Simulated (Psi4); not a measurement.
# TiHCl3O (SMILES Cl[Ti](Cl)(Cl)O): B3LYP/6-31G(d) (spherical functions), part 2 of 2

Psi4 1.11. Earlier steps stand in the parts before.

### 3 The distorted shape at the same level

Contents of cl3hoti.py:

```python
import psi4

psi4.set_memory(2200000000)
psi4.set_num_threads(1)
psi4.set_output_file('run.log', False)

mol = psi4.geometry("""
0 1
Cl
Ti 1 3.9222
Cl 2 2.178883 1 108.52943
Cl 2 2.17971 3 110.27077 1 -120.89429
O 2 1.744728 3 109.12654 4 -120.26936
H 5 0.957836 2 146.86831 3 -58.12783
units angstrom
symmetry c1
no_reorient
no_com
""")

options = {'basis': '6-31G*', 'reference': 'rks', 'puream': True, 'e_convergence': 1e-09, 'd_convergence': 1e-08, 'scf_type': 'pk', 'dft_radial_points': 99, 'dft_spherical_points': 590}
psi4.set_options(options)

result, w = psi4.energy('B3LYP', return_wfn=True)
psi4.oeprop(w, 'DIPOLE', 'LOWDIN_CHARGES', 'MAYER_INDICES')
print(f'B3LYP energy: {result:.10f} Eh')
```

Started as:

```
$ python cl3hoti.py
```

run.log:

```text
h
    h
    h

    -----------------------------------------------------------------------

    Memory:     2.0 GiB
    Threads:    1
                ecpint, einsums, f̶o̶r̶t̶e̶, gauxc, gcp, g̶d̶m̶a̶, geometric, g̶p̶u̶_̶d̶f̶c̶c̶,
                i̶n̶t̶e̶g̶r̶a̶t̶o̶r̶x̶x̶, i̶p̶i̶, libefp, m̶d̶i̶, m̶p̶2̶d̶, m̶r̶c̶c̶, ooo,
                o̶p̶e̶n̶f̶e̶r̶m̶i̶o̶n̶p̶s̶i̶4̶, pcmsolver, p̶s̶i̶4̶f̶o̶c̶k̶c̶i̶, p̶s̶i̶x̶a̶s̶,
                p̶y̶e̶i̶n̶s̶u̶m̶s̶, r̶e̶s̶p̶, s̶i̶m̶i̶n̶t̶, s̶n̶s̶m̶p̶2̶,
                v̶2̶r̶d̶m̶_̶c̶a̶s̶s̶c̶f̶

   => Loading Basis Set <=

    Name: 6-31G*
    Role: ORBITAL
    Keyword: BASIS

         ---------------------------------------------------------
                                   SCF
                              RKS Reference
                        1 Threads,   2098 MiB Core
         ---------------------------------------------------------

  ==> Geometry <==

    Molecular point group: c1
    Full point group: C1

    Geometry (in Angstrom), charge = 0, multiplicity = 1:

       Center              X                  Y                   Z               Mass
    ------------   -----------------  -----------------  -----------------  -----------------
         CL          -0.210995131473     0.129624697511    -3.470189233442    34.968852682000
         TI          -0.210995131473     0.129624697511     0.452010766558    47.947941980000
         CL          -0.210995131473    -1.936306198417     1.144441745746    34.968852682000
         CL           1.543604613920     1.179292475160     1.207466241178    34.968852682000
         O           -1.655007397505     0.924318496911     1.024169953085    15.994914619570
         H           -2.612638683534     0.932147417179     1.042358711206     1.007825032230

  Running in c1 symmetry.

  Rotational constants: A =      0.05134  B =      0.02567  C =      0.02173 [cm^-1]
  Rotational constants: A =   1539.08719  B =    769.55132  C =    651.34849 [MHz]
  Nuclear repulsion =  463.506181569792432

  Charge       = 0
  Multiplicity = 1
  Electrons    = 82
  Nalpha       = 41
  Nbeta        = 41

  ==> Algorithm <==

  SCF Algorithm Type is PK.
  DIIS enabled.
  MOM disabled.
  Fractional occupation disabled.
  Guess Type is SAD.
  Energy threshold   = 1.00e-09
  Density threshold  = 1.00e-08
  Integral threshold = 1.00e-12

  ==> Primary Basis <==

  Basis Set: 6-31G*
    Blend: 6-31G*
    Number of shells: 44
    Number of basis functions: 104
    Number of Cartesian functions: 113
    Spherical Harmonics?: true
    Max angular momentum: 3

  ==> DFT Potential <==

   => LibXC <=

    Version 7.1.2

   => Composite Functional: B3LYP <=

    B3LYP Hyb-GGA Exchange-Correlation Functional

    Deriv               =              1
    GGA                 =           TRUE
    Meta                =          FALSE

    Exchange Hybrid     =           TRUE
    MP2 Hybrid          =          FALSE

   => Exchange Functionals <=

    0.0800   Slater exchange
    0.7200         Becke 88

   => Exact (HF) Exchange <=

    0.2000               HF

   => Correlation Functionals <=

    0.1900   Vosko, Wilk & Nusair (VWN5_RPA)
    0.8100   Lee, Yang & Parr

   => LibXC Density Thresholds  <==

    XC_HYB_GGA_XC_B3LYP:  1.00E-15

   => Molecular Quadrature <=

    Radial Scheme          =       TREUTLER
    Pruning Scheme         =           NONE
    Nuclear Scheme         =       TREUTLER

    Blocking Scheme        =         OCTREE
    BS radius alpha        =              1
    Pruning alpha          =              1
    Radial Points          =             99
    Spherical Points       =            590
    Total Points           =         337188
    Total Blocks           =           2585
    Max Points             =            256
    Max Functions          =             94
    Weights Tolerance      =       1.00E-15

  ==> Integral Setup <==

  Using in-core PK algorithm.
   Calculation information:
      Number of atoms:                   6
      Number of AO shells:              44
      Number of primitives:            143
      Number of atomic orbitals:       113
      Number of basis functions:       104

      Integral cutoff                 1.00e-12
      Number of threads:                 1

  Performing in-core PK
  Using 29817060 doubles for integral storage.
  We computed 332024 shell quartets total.
  Whereas there are 490545 unique shell quartets.

  ==> DiskJK: Disk-Based J/K Matrices <==

    J tasked:                  Yes
    K tasked:                  Yes
    wK tasked:                  No
    Memory [MiB]:              945
    Schwarz Cutoff:          1E-12

  Cached 100.0% of DFT collocation blocks in 0.614 [GiB].

  Minimum eigenvalue in the overlap matrix is 1.7742358867E-02.
  Reciprocal condition number of the overlap matrix is 4.6815076096E-03.
    Using symmetric orthogonalization.

  ==> Pre-Iterations <==

  SCF Guess: Superposition of Atomic Densities via on-the-fly atomic UHF (no occupation information).

   -------------------------
    Irrep   Nso     Nmo
   -------------------------
     A        104     104
   -------------------------
    Total     104     104
   -------------------------

  ==> Iterations <==

                        Total Energy        Delta E     RMS |[F,P]|

   @RKS iter SAD: -2305.05287951218088   -2.30505e+03   0.00000e+00
   @RKS iter   1: -2305.35083811563891   -2.97959e-01   9.81988e-03 ADIIS/DIIS
   @RKS iter   2: -2280.43023494262752    2.49206e+01   5.59614e-02 ADIIS/DIIS
   @RKS iter   3: -2303.45195837471420   -2.30217e+01   2.51820e-02 ADIIS/DIIS
   @RKS iter   4: -2299.64486419494642    3.80709e+00   3.16155e-02 ADIIS/DIIS
   @RKS iter   5: -2295.89763112975334    3.74723e+00   3.26566e-02 ADIIS/DIIS
   @RKS iter   6: -2295.47103009953253    4.26601e-01   3.20547e-02 ADIIS/DIIS
   @RKS iter   7: -2295.85498970480285   -3.83960e-01   3.26094e-02 ADIIS/DIIS
   @RKS iter   8: -2295.47837250574776    3.76617e-01   3.17527e-02 ADIIS/DIIS
   @RKS iter   9: -2298.82448270040231   -3.34611e+00   3.37260e-02 ADIIS/DIIS
   @RKS iter  10: -2300.08455615232424   -1.26007e+00   3.08654e-02 ADIIS/DIIS
   @RKS iter  11: -2299.10916467363859    9.75391e-01   3.24842e-02 ADIIS/DIIS
   @RKS iter  12: -2301.56178071456134   -2.45262e+00   2.35381e-02 ADIIS/DIIS
   @RKS iter  13: -2305.36832994691804   -3.80655e+00   7.81448e-03 ADIIS/DIIS
   @RKS iter  14: -2303.33652849604186    2.03180e+00   2.44504e-02 ADIIS/DIIS
   @RKS iter  15: -2305.47511502726138   -2.13859e+00   1.00512e-02 ADIIS/DIIS
   @RKS iter  16: -2305.33083584466749    1.44279e-01   1.03266e-02 ADIIS/DIIS
   @RKS iter  17: -2305.83713227543558   -5.06296e-01   4.34622e-03 ADIIS/DIIS
   @RKS iter  18: -2305.89928655103495   -6.21543e-02   2.67063e-03 ADIIS/DIIS
   @RKS iter  19: -2305.94183778618435   -4.25512e-02   4.05671e-04 ADIIS/DIIS
   @RKS iter  20: -2305.94281860038154   -9.80814e-04   1.26652e-04 ADIIS/DIIS
   @RKS iter  21: -2305.94293388745336   -1.15287e-04   2.12025e-05 DIIS
   @RKS iter  22: -2305.94294109380280   -7.20635e-06   1.88165e-05 DIIS
   @RKS iter  23: -2305.94294611679925   -5.02300e-06   7.07660e-06 DIIS
   @RKS iter  24: -2305.94294853924748   -2.42245e-06   2.93512e-06 DIIS
   @RKS iter  25: -2305.94294878670553   -2.47458e-07   6.83956e-07 DIIS
   @RKS iter  26: -2305.94294880810321   -2.13977e-08   8.88956e-07 DIIS
   @RKS iter  27: -2305.94294881611086   -8.00765e-09   3.29385e-07 DIIS
   @RKS iter  28: -2305.94294881791848   -1.80762e-09   5.11485e-08 DIIS
   @RKS iter  29: -2305.94294881809674   -1.78261e-10   1.68483e-08 DIIS
   @RKS iter  30: -2305.94294881810720   -1.04592e-11   1.29759e-08 DIIS
   @RKS iter  31: -2305.94294881811038   -3.18323e-12   8.69104e-09 DIIS
  Energy and wave function converged.

  ==> Post-Iterations <==

   Electrons on quadrature grid:
      Ntotal   =   81.9999995411 ; deviation = -4.589e-07

    Orbital Energies [Eh]
    ---------------------

    Doubly Occupied:

       1A   -179.052184     2A   -101.577877     3A   -101.574620
       4A   -101.456457     5A    -20.091901     6A    -19.250315
       7A    -16.806281     8A    -16.805250     9A    -16.805004
      10A     -9.512500    11A     -9.509314    12A     -9.383328
      13A     -7.270579    14A     -7.268376    15A     -7.267615
      16A     -7.267523    17A     -7.265208    18A     -7.264263
      19A     -7.145552    20A     -7.137902    21A     -7.137864
      22A     -2.535041    23A     -1.651789    24A     -1.643794
      25A     -1.639475    26A     -1.066736    27A     -0.864819
      28A     -0.858447    29A     -0.710385    30A     -0.599890
      31A     -0.450646    32A     -0.443847    33A     -0.435063
      34A     -0.426412    35A     -0.406585    36A     -0.390547
      37A     -0.386540    38A     -0.373287    39A     -0.259888
      40A     -0.245192    41A     -0.245010

    Virtual:

      42A     -0.198698    43A     -0.183229    44A     -0.172377
      45A     -0.151966    46A     -0.138194    47A     -0.054049
      48A     -0.011066    49A      0.009703    50A      0.015743
      51A      0.081612    52A      0.107380    53A      0.171408
      54A      0.182163    55A      0.188198    56A      0.385480
      57A      0.400889    58A      0.418015    59A      0.420887
      60A      0.439154    61A      0.481206    62A      0.487426
      63A      0.499254    64A      0.512020    65A      0.533408
      66A      0.548498    67A      0.598005    68A      0.625212
      69A      0.634287    70A      0.713563    71A      0.755533
      72A      0.767521    73A      0.795646    74A      0.808518
      75A      0.810815    76A      0.816532    77A      0.831309
      78A      0.850889    79A      0.883441    80A      0.926733
      81A      0.928857    82A      0.941761    83A      0.942112
      84A      0.952594    85A      0.952597    86A      0.953870
      87A      1.015560    88A      1.055764    89A      1.154094
      90A      1.273566    91A      1.294187    92A      1.465608
      93A      1.566673    94A      1.639569    95A      1.666027
      96A      1.686510    97A      1.937280    98A      1.949798
      99A      1.973526   100A      2.017819   101A      2.063148
     102A      2.276187   103A      2.324068   104A      2.591345

    Final Occupation by Irrep:
              A
    DOCC [    41 ]
    NA   [    41 ]
    NB   [    41 ]

  @RKS Final Energy: -2305.94294881811038

   => Energetics <=

    Nuclear Repulsion Energy =            463.5061815697924317
    One-Electron Energy =               -4096.2686998334638702
    Two-Electron Energy =                1436.1749441830486376
    DFT Exchange-Correlation Energy =    -109.3553747374869687
    Empirical Dispersion Energy =           0.0000000000000000
    VV10 Nonlocal Energy =                  0.0000000000000000
    Total Energy =                      -2305.9429488181103807

Computation Completed

Properties will be evaluated at   0.000000,   0.000000,   0.000000 [a0]

Properties computed using the SCF density matrix

 Multipole Moments:

 ------------------------------------------------------------------------------------
     Multipole            Electronic (a.u.)      Nuclear  (a.u.)        Total (a.u.)
 ------------------------------------------------------------------------------------

 L = 1.  Multiply by 2.5417464519 to convert [e a0] to [Debye]
 Dipole X            :          1.6418931           -2.6969166           -1.0550235
 Dipole Y            :         -0.7697458            0.9690994            0.1993535
 Dipole Z            :          2.5190690            0.3196925            2.8387616
 Magnitude           :                                                    3.0350261

 ------------------------------------------------------------------------------------

	total time  =         20 seconds =       0.33 minutes

Properties will be evaluated at   0.000000,   0.000000,   0.000000 [a0]
OEProp: No title given, name of density matrix used for the following properties is 'SCF density'

 Multipole Moments:

 ------------------------------------------------------------------------------------
     Multipole            Electronic (a.u.)      Nuclear  (a.u.)        Total (a.u.)
 ------------------------------------------------------------------------------------

 L = 1.  Multiply by 2.5417464519 to convert [e a0] to [Debye]
 Dipole X            :          1.6418931           -2.6969166           -1.0550235
 Dipole Y            :         -0.7697458            0.9690994            0.1993535
 Dipole Z            :          2.5190690            0.3196925            2.8387616
 Magnitude           :                                                    3.0350261

 ------------------------------------------------------------------------------------
  Lowdin Charges: (a.u.)
   Center  Symbol    Alpha    Beta     Spin     Total
       1    CL     8.72649  8.72649  0.00000 -0.45298
       2    TI    10.77916 10.77916  0.00000  0.44167
       3    CL     8.49684  8.49684  0.00000  0.00633
       4    CL     8.49517  8.49517  0.00000  0.00966
       5     O     4.18740  4.18740  0.00000 -0.37479
       6     H     0.31495  0.31495  0.00000  0.37011

  Total alpha = 41.00000, Total beta = 41.00000, Total charge =  0.00000

  Mayer Bond Indices:

  Irrep: 1 Size: 6 x 6

                 1                   2                   3                   4                   5

    1     0.00000000000000     0.77921154581637     0.00454858684818     0.00649404770267     0.00731866906312
    2     0.77921154581637     0.00000000000000     1.34674759574517     1.34099658291597     1.21308960471098
    3     0.00454858684818     1.34674759574517     0.00000000000000     0.01935164700720     0.02956541677821
    4     0.00649404770267     1.34099658291597     0.01935164700720     0.00000000000000     0.03253132550821
    5     0.00731866906312     1.21308960471098     0.02956541677821     0.03253132550821     0.00000000000000
    6    -0.00091416301897     0.03327805512346     0.00086260061568     0.00017453509548     0.70832573127358

                 6

    1    -0.00091416301897
    2     0.03327805512346
    3     0.00086260061568
    4     0.00017453509548
    5     0.70832573127358
    6     0.00000000000000

  Atomic Valences:

 #  #
 Irrep: 1
      1:    0.796658686411371
      2:    4.713323384311948
      3:    1.401075846994449
      4:    1.399548138229537
      5:    1.990830747334094
      6:    0.741726759089235
```

On the terminal:

```text
B3LYP energy: -2305.9429488181 Eh
```

It took 21 s on 1 thread of Intel Xeon 6975P-C (Granite Rapids), shared host; peak memory 1.1 GiB.

### 4 Summary of results

This closing draws on all 2 parts.

Level: B3LYP/6-31G* (spherical functions).

| quantity | value |
| --- | --- |
| first shape: total energy | -2306.07725 Eh |
| first shape: dipole moment | 3.01 D |
| first shape: HOMO energy | -8.98 eV |
| first shape: LUMO energy | -3.60 eV |
| first shape: HOMO–LUMO gap | 5.39 eV |
| distorted shape: total energy | -2305.94295 Eh |
| distorted shape: dipole moment | 7.71 D |
| distorted shape: HOMO energy | -6.67 eV |
| distorted shape: LUMO energy | -5.41 eV |
| distorted shape: HOMO–LUMO gap | 1.26 eV |
| energy change with the Cl1–Ti2 bond stretched from 2.179 to 3.922 Å | 3.655 eV |

One bond (distorted shape) is far stretched, which a spin-restricted single reference describes badly; a broken-symmetry solution may lie lower. With the Cl1–Ti2 bond stretched from 2.179 to 3.922 Å the energy rises by 3.65 eV (353 kJ/mol). The first shape isn't relaxed at this level, so the change isn't measured from a minimum. A restricted reference can't describe the breaking bond well at this length.
